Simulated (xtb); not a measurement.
# GFN2-xTB run of C3H4ClS (SMILES [CH2]SC(=C)Cl)

Aim: the electronic atomisation energy of C3H4ClS at GFN2-xTB, from 5 runs. 

The results are computed with xtb 6.7.1.

6 further runs of the same task are left out: 6 set aside as unsound or not needed.

### Step 1. The system as given

The species is C3H4ClS (9 atoms), meant as a doublet with charge 0. SMILES: `[CH2]SC(=C)Cl`. Geometry: relaxed at GFN2-xTB. This is one conformer, not always the lowest.

Bond lengths: C1–S2 1.691 Å, S2–C3 1.768 Å, C3–C4 1.330 Å, C3–Cl5 1.725 Å, C1–H6 1.069 Å, C1–H7 1.070 Å, C4–H8 1.075 Å, C4–H9 1.074 Å. Angles: C1–S2–C3 106.0°, S2–C3–C4 120.2°, S2–C3–Cl5 118.4°, C4–C3–Cl5 121.4°, S2–C1–H6 120.5°, S2–C1–H7 115.5°, C3–C4–H8 120.0°, C3–C4–H9 121.9°, H6–C1–H7 121.4°, H8–C4–H9 118.0°.

### Step 2. Energy and forces at GFN2-xTB

xtb.inp reads:

```
$chrg 0
$spin 1
$end
```

struc.tmol reads:

```
$coord
     -2.779673745757      2.546519336501      1.119908393237  c
     -0.298595624952      0.792891287370      2.110502827766  s
      0.911396012646     -0.709856721454     -0.616107408412  c
      2.804731514170     -2.351896442925     -0.418234185902  c
     -0.444501379034     -0.017990192706     -3.498223207385  cl
     -3.750974076553      2.077394826062     -0.588763071388  h
     -3.635757474735      3.716316499428      2.529795260298  h
      3.610113891224     -2.760133977628      1.400702798095  h
      3.583279780254     -3.293263511908     -2.039600303570  h
$end
```

Launch:

```console
$ xtb struc.tmol -I xtb.inp --gfn2 --grad -P 1 > struc.out 2> xtb.err
```

Output:

```text
* xtb version 6.7.1
   ID    Z sym.   atoms
    1    6 c      1, 3, 4
    2   16 s      2
    3   17 cl     5
    4    1 h      6-9

           -------------------------------------------------
          |                Calculation Setup                |
           -------------------------------------------------

          program call               : xtb struc.tmol -I xtb.inp --gfn2 --grad -P 1
          coordinate file            : struc.tmol
          omp threads                :                     1

           -------------------------------------------------
          |                 G F N 2 - x T B                 |
           -------------------------------------------------

      * Hamiltonian:
        H0-scaling (s, p, d)           1.850000    2.230000    2.230000
        zeta-weighting                 0.500000
      * Dispersion:
        s8                             2.700000
        a1                             0.520000
        a2                             5.000000
        s9                             5.000000
      * Repulsion:
        kExp                           1.500000    1.000000
        rExp                           1.000000
      * Coulomb:
        alpha                          2.000000
        third order                    shell-resolved
        anisotropic                    true
        a3                             3.000000
        a5                             4.000000
        cn-shift                       1.200000
        cn-exp                         4.000000
        max-rad                        5.000000

          ...................................................
          :                      SETUP                      :
          :.................................................:
          :  # basis functions                  36          :
          :  # atomic orbitals                  34          :
          :  # shells                           16          :
          :  # electrons                        29          :
          :  max. iterations                   250          :
          :  Hamiltonian                  GFN2-xTB          :
          :  restarted?                      false          :
          :  GBSA solvation                  false          :
          :  PC potential                    false          :
          :  electronic temp.          300.0000000     K    :
          :  accuracy                    1.0000000          :
          :  -> integral cutoff          0.2500000E+02      :
          :  -> integral neglect         0.1000000E-07      :
          :  -> SCF convergence          0.1000000E-05 Eh   :
          :  -> wf. convergence          0.1000000E-03 e    :
          :  Broyden damping             0.4000000          :
          :  net charge                          0          :
          :  unpaired electrons                  1          :
          ...................................................

 iter      E             dE          RMSdq      gap      omega  full diag
   1    -16.2724065 -0.162724E+02  0.417E+00    2.69       0.0  T
   2    -16.2920946 -0.196881E-01  0.311E+00    1.87       1.0  T
   3    -16.2999172 -0.782262E-02  0.151E+00    2.26       1.0  T
   4    -16.3061694 -0.625222E-02  0.608E-01    2.18       1.0  T
   5    -16.3069304 -0.761018E-03  0.228E-01    2.05       1.0  T
   6    -16.3070613 -0.130827E-03  0.155E-01    2.15       1.0  T
   7    -16.3071651 -0.103793E-03  0.751E-02    2.10       1.0  T
   8    -16.3071800 -0.149237E-04  0.474E-02    2.10       1.0  T
   9    -16.3071885 -0.847912E-05  0.193E-02    2.10       1.7  T
  10    -16.3071900 -0.155203E-05  0.919E-03    2.10       3.6  T
  11    -16.3071903 -0.246507E-06  0.414E-03    2.10       8.0  T
  12    -16.3071903 -0.492852E-07  0.199E-03    2.10      16.7  T
  13    -16.3071903 -0.172873E-07  0.103E-03    2.10      32.4  T
  14    -16.3071903 -0.262513E-08  0.396E-04    2.10      84.2  T
  15    -16.3071903 -0.237790E-09  0.755E-05    2.10     441.8  T

   *** convergence criteria satisfied after 15 iterations ***

         #    Occupation            Energy/Eh            Energy/eV
      -------------------------------------------------------------
         1        2.0000           -1.0701562             -29.1204
       ...           ...                  ...                  ...
         9        2.0000           -0.4857614             -13.2182
        10        2.0000           -0.4757079             -12.9447
        11        2.0000           -0.4576887             -12.4543
        12        2.0000           -0.4351654             -11.8415
        13        2.0000           -0.4333449             -11.7919
        14        2.0000           -0.4072058             -11.0806
        15        1.0000           -0.3151595              -8.5759 (HOMO)
        16                         -0.2379578              -6.4752 (LUMO)
        17                         -0.2119792              -5.7682
        18                         -0.1443969              -3.9292
        19                         -0.1302212              -3.5435
        20                         -0.0103344              -0.2812
       ...                                ...                  ...
        34                          0.5856076              15.9352
      -------------------------------------------------------------
                  HL-Gap            0.0772018 Eh            2.1008 eV
             Fermi-level           -0.3188707 Eh           -8.6769 eV

 SCC (total)                   0 d,  0 h,  0 min,  0.007 sec
 SCC setup                      ...        0 min,  0.000 sec (  1.064%)
 Dispersion                     ...        0 min,  0.000 sec (  0.506%)
 classical contributions        ...        0 min,  0.000 sec (  0.183%)
 integral evaluation            ...        0 min,  0.001 sec ( 14.701%)
 iterations                     ...        0 min,  0.004 sec ( 55.982%)
 molecular gradient             ...        0 min,  0.002 sec ( 26.108%)
 printout                       ...        0 min,  0.000 sec (  1.348%)

         :::::::::::::::::::::::::::::::::::::::::::::::::::::
         ::                     SUMMARY                     ::
         :::::::::::::::::::::::::::::::::::::::::::::::::::::
         :: total energy             -16.147244249796 Eh    ::
         :: gradient norm              0.000682727033 Eh/a0 ::
         :: HOMO-LUMO gap              2.100767051287 eV    ::
         ::.................................................::
         :: SCC energy               -16.307188558262 Eh    ::
         :: -> isotropic ES            0.005257115533 Eh    ::
         :: -> anisotropic ES         -0.000380742045 Eh    ::
         :: -> anisotropic XC          0.007759717040 Eh    ::
         :: -> dispersion             -0.006688316085 Eh    ::
         :: repulsion energy           0.159944308466 Eh    ::
         :: add. restraining           0.000000000000 Eh    ::
         :: total charge               0.000000000000 e     ::
         :::::::::::::::::::::::::::::::::::::::::::::::::::::

           -------------------------------------------------
          |                Property Printout                |
           -------------------------------------------------

    * Orbital Energies and Occupations

         #    Occupation            Energy/Eh            Energy/eV
      -------------------------------------------------------------
         1        2.0000           -1.0701562             -29.1204
       ...           ...                  ...                  ...
         3        2.0000           -0.6464372             -17.5905
         4        2.0000           -0.5842997             -15.8996
         5        2.0000           -0.5725841             -15.5808
         6        2.0000           -0.5397412             -14.6871
         7        2.0000           -0.5167531             -14.0616
         8        2.0000           -0.4980187             -13.5518
         9        2.0000           -0.4857614             -13.2182
        10        2.0000           -0.4757079             -12.9447
        11        2.0000           -0.4576887             -12.4543
        12        2.0000           -0.4351654             -11.8415
        13        2.0000           -0.4333449             -11.7919
        14        2.0000           -0.4072058             -11.0806
        15        1.0000           -0.3151595              -8.5759 (HOMO)
        16                         -0.2379578              -6.4752 (LUMO)
        17                         -0.2119792              -5.7682
        18                         -0.1443969              -3.9292
        19                         -0.1302212              -3.5435
        20                         -0.0103344              -0.2812
        21                         -0.0078384              -0.2133
        22                          0.0026671               0.0726
        23                          0.0036991               0.1007
        24                          0.0041369               0.1126
        25                          0.0234739               0.6388
        26                          0.0416633               1.1337
       ...                                ...                  ...
        34                          0.5856076              15.9352
      -------------------------------------------------------------
                  HL-Gap            0.0772018 Eh            2.1008 eV
             Fermi-level           -0.3188707 Eh           -8.6769 eV

     #   Z          covCN         q      C6AA      α(0)
     1   6 c        2.829    -0.101    30.531     9.054
     2  16 s        2.106    -0.012   141.543    20.024
     3   6 c        2.844     0.114    25.484     8.273
     4   6 c        2.946    -0.116    30.947     9.124
     5  17 cl       1.032    -0.148   103.787    15.586
     6   1 h        0.927     0.062     2.170     2.303
     7   1 h        0.927     0.054     2.265     2.353
     8   1 h        0.926     0.073     2.050     2.239
     9   1 h        0.926     0.073     2.058     2.243

 Mol. C6AA /au·bohr⁶  :       1939.123233
 Mol. C8AA /au·bohr⁸  :      65530.676193
 Mol. α(0) /au        :         71.200545

Wiberg/Mayer (AO) data.
largest (>0.10) Wiberg bond orders for each atom

 ---------------------------------------------------------------------------
     #   Z sym  total        # sym  WBO       # sym  WBO       # sym  WBO
 ---------------------------------------------------------------------------
     1   6 c    3.497 --     2 s    1.445     7 h    0.974     6 h    0.969
     2  16 s    2.680 --     1 c    1.445     3 c    1.050
     3   6 c    3.901 --     4 c    1.809     2 s    1.050     5 cl   0.988
     4   6 c    3.973 --     3 c    1.809     9 h    0.967     8 h    0.965
     5  17 cl   1.155 --     3 c    0.988
     6   1 h    0.996 --     1 c    0.969
     7   1 h    0.996 --     1 c    0.974
     8   1 h    0.995 --     4 c    0.965
     9   1 h    0.994 --     4 c    0.967
 ---------------------------------------------------------------------------

Topologies differ in total number of bonds
Writing topology from bond orders to xtbtopo.mol

molecular dipole:
                 x           y           z       tot (Debye)
 q only:        0.220      -0.180       0.413
   full:        0.048      -0.192      -0.075       0.538
molecular quadrupole (traceless):
                xx          xy          yy          xz          yz          zz
 q only:        1.870      -2.099       0.765      -0.537       0.387      -2.635
  q+dip:        2.035      -2.905      -0.005      -0.762       0.826      -2.030
   full:        1.940      -2.489      -0.079      -0.717       0.564      -1.861

           -------------------------------------------------
          | TOTAL ENERGY              -16.147244249796 Eh   |
          | GRADIENT NORM               0.000682727033 Eh/α |
          | HOMO-LUMO GAP               2.100767051287 eV   |
           -------------------------------------------------

------------------------------------------------------------------------
------------------------------------------------------------------------
 total:
 * wall-time:     0 d,  0 h,  0 min,  0.015 sec
 *  cpu-time:     0 d,  0 h,  0 min,  0.015 sec
 * ratio c/w:     1.000 speedup
 SCF:
 * wall-time:     0 d,  0 h,  0 min,  0.007 sec
 *  cpu-time:     0 d,  0 h,  0 min,  0.007 sec
 * ratio c/w:     1.000 speedup
```

Standard error:

```text
normal termination of xtb
```

Run time: 0.038 s. Hardware: 1 thread of Intel Xeon Platinum 8488C (Sapphire Rapids), shared host.

### Step 3. The C atom: a single-point energy at GFN2-xTB

geom.xyz reads:

```xyz
1

C      0.00000     0.00000     0.00000
```

Run the same way, it converges to -1.79330 Eh (log not shown).

### Step 4. The Cl atom: the energy at GFN2-xTB

mol.coord reads:

```
$coord
      0.000000000000      0.000000000000      0.000000000000  cl
$end
```

Run the same way, it converges to -4.48253 Eh (log not shown).

### Step 5. The H atom: the energy at GFN2-xTB

coord reads:

```
$coord angs
     0.0000000     0.0000000     0.0000000  H
$end
```

Run the same way, it converges to -0.39348 Eh (log not shown).

### Step 6. The S atom: the energy at GFN2-xTB

detailed.inp reads:

```
$chrg 0
$spin 2
$end
```

coord reads:

```
$coord
      0.000000000000      0.000000000000      0.000000000000  s
$end
```

Run the same way, it converges to -3.14646 Eh (log not shown).

### Step 7. What came out

Level: GFN2-xTB.

| quantity | value |
| --- | --- |
| molecule: total energy | -16.14724 Eh |
| molecule: dipole moment | 0.54 D |
| molecule: HOMO energy (partly filled) | -8.58 eV |
| molecule: LUMO energy | -6.48 eV |
| molecule: dispersion energy | -17.56 kJ/mol |
| molecule: largest force on an atom | 0.021 eV/Å |
| molecule: mean polarisability (D4 model) | 71.2 bohr³ |
| C atom: total energy | -1.79330 Eh |
| C atom: dipole moment | 0.00 D |
| C atom: HOMO energy (partly filled) | -12.88 eV |
| C atom: LUMO energy | -12.88 eV |
| C atom: mean polarisability (D4 model) | 12.3 bohr³ |
| Cl atom: total energy | -4.48253 Eh |
| Cl atom: dipole moment | 0.00 D |
| Cl atom: HOMO energy (partly filled) | -12.67 eV |
| Cl atom: LUMO energy | -0.24 eV |
| Cl atom: mean polarisability (D4 model) | 14.7 bohr³ |
| H atom: total energy | -0.39348 Eh |
| H atom: dipole moment | 0.00 D |
| H atom: HOMO energy (partly filled) | -10.71 eV |
| H atom: mean polarisability (D4 model) | 5.0 bohr³ |
| S atom: total energy | -3.14646 Eh |
| S atom: dipole moment | 0.00 D |
| S atom: HOMO energy (partly filled) | -11.38 eV |
| S atom: LUMO energy | -0.42 eV |
| S atom: mean polarisability (D4 model) | 19.6 bohr³ |
| electronic atomisation energy | 42.571 eV |

The method runs without spin polarisation, so open shells lack the exchange term that lowers high spin: such energies come out too high. Taking the molecule apart into free atoms costs 42.57 eV (4107 kJ/mol), before zero-point energy and without spin-orbit coupling. Tight-binding and semi-empirical models aren't fitted to free atoms, so this value can be far from the true one.
